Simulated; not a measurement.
**Perovskite CsPbCl3, cell of 5 atoms**

Aim: the perfect cell at several levels of theory (PBEsol, HSE06 and r²SCAN), as the reference that defects and stacks are counted from.

Method: density functional theory, PAW datasets, plane waves.

## Step 1: Starting point

5 atoms (1 Cs, 1 Pb, 3 Cl); a = 5.617 Å, b = 5.617 Å, c = 5.617 Å, α = 90.00°, β = 90.00°, γ = 90.00°.

The runs, in order: (2) PBEsol single point at a 4×4×4 mesh, on 7 threads of Arm Neoverse-V2; (3) HSE06 single point at a 4×4×4 mesh, on 7 threads of Arm Neoverse-V2; (4) r²SCAN single point at a 4×4×4 mesh, on 7 threads of Arm Neoverse-V2.

Coordinates:

```
CELL_PARAMETERS angstrom
5.61717 0.00000 0.00000
0.00000 5.61717 0.00000
0.00000 0.00000 5.61717
ATOMIC_POSITIONS crystal
Cs 0.00000 0.00000 0.00000
Pb 0.50000 0.50000 0.50000
Cl 0.50000 0.50000 0.00000
Cl 0.00000 0.50000 0.50000
Cl 0.50000 0.00000 0.50000
```

## Step 2: PBEsol on the given atoms

File in.yaml:

```yaml
crystal:
  lattice:
    - [5.617169, 0.000000, 0.000000]
    - [0.000000, 5.617169, 0.000000]
    - [0.000000, 0.000000, 5.617169]
  atoms:
    - { symbol: Cs, position: [0.000000, 0.000000, 0.000000] }
    - { symbol: Pb, position: [0.500000, 0.500000, 0.500000] }
    - { symbol: Cl, position: [0.500000, 0.500000, 0.000000] }
    - { symbol: Cl, position: [0.000000, 0.500000, 0.500000] }
    - { symbol: Cl, position: [0.500000, 0.000000, 0.500000] }
kpoints:
  mp_grid: { grid: [4, 4, 4] }
  band_path: { path: [VBM, CBM], npoints: 2 }
hamiltonian:
  xc: pbesol
scf:
  occupations: { method: fermi_dirac, width: 0.01 }
output:
  forces: true
  eigenvalues: true
  stress: true
  populations: true
```

On the command line:

```
dft run in.yaml --threads 7 --pin off --max-ram 13300MiB --runs-dir r --events-out ev --progress --plain
```

From the report of the run (the log itself wasn't saved):

```csv
item,value
plane waves,3431
k points,10
bands,27
electrons,44
SCF iterations,6
free energy (eV),-20530.6011
E at zero smearing (eV),-20530.6011
Fermi energy (eV),4.831
largest force (eV/Å),0.000 on atom 1
pressure (GPa),0.11
```

Wall time 1.8 s (7 threads of Arm Neoverse-V2, shared host); peak memory 0.73 GiB.

At a 4×4×4 mesh the filled levels end at 3.925 eV and the empty ones begin at 5.749 eV, a spacing of 1.82 eV.

Between the zone's band edges, which the band path joins, the gap is 1.824 eV.

## Step 3: Single point with HSE06

in.yaml: that of step 2 with these lines changed.

```diff
@@ -15,3 +15,3 @@
 hamiltonian:
-  xc: pbesol
+  xc: hse06
 scf:
@@ -21,3 +21,2 @@
   eigenvalues: true
-  stress: true
   populations: true
```

On the command line:

```
dft run in.yaml --threads 7 --pin off --max-ram 13300MiB --runs-dir r --events-out ev --progress --plain
```

From the report of the run (the log itself wasn't saved):

```csv
item,value
plane waves,3431
k points,10
bands,27
electrons,44
SCF iterations,10
outer exchange loops,2
free energy (eV),-20833.9676
E at zero smearing (eV),-20833.9676
Fermi energy (eV),4.922
largest force (eV/Å),0.000 on atom 1
```

Wall time 5.8 min (7 threads of Arm Neoverse-V2, shared host); peak memory 3.7 GiB.

Top filled level 3.611 eV, lowest empty level 6.243 eV: 2.63 eV apart at a 4×4×4 mesh.

Between the zone's band edges, which the band path joins, the gap is 2.633 eV.

## Step 4: Single point with r²SCAN

in.yaml: that of step 3 with these lines changed.

```diff
@@ -15,3 +15,3 @@
 hamiltonian:
-  xc: hse06
+  xc: r2scan
 scf:
```

On the command line:

```
dft run in.yaml --threads 7 --pin off --max-ram 13300MiB --runs-dir r --events-out ev --progress --plain
```

The log of this run was not kept. Its report gave:

```csv
item,value
plane waves,4457
k points,10
bands,27
electrons,44
SCF iterations,6
free energy (eV),-20866.1374
E at zero smearing (eV),-20866.1374
Fermi energy (eV),4.971
largest force (eV/Å),0.000 on atom 1
```

It took 3 s on 7 threads of Arm Neoverse-V2, shared host; peak memory 1.1 GiB.

At a 4×4×4 mesh the filled levels end at 3.817 eV and the empty ones begin at 6.137 eV, a spacing of 2.32 eV.

Between the zone's band edges, which the band path joins, the gap is 2.320 eV.

## Step 5: What came out

| level | time | top filled to lowest empty (eV) | gap over the zone (eV) | energy (eV/atom) | pressure (GPa) |
| --- | --- | --- | --- | --- | --- |
| PBEsol | 1.8 s (7 CPU threads) | 1.82 | 1.82 | -4106.1202 | 0.11 |
| HSE06 | 5.8 min (7 CPU threads) | 2.63 | 2.63 | -4166.7935 | - |
| r²SCAN | 3 s (7 CPU threads) | 2.32 | 2.32 | -4173.2275 | - |

**What this shows.** At the same k points, PBEsol gives a spacing 0.81 eV smaller and r²SCAN gives a spacing 0.31 eV smaller than the 2.63 eV of HSE06. Spin–orbit coupling is left out, which matters for the band edges of the heavier elements here.
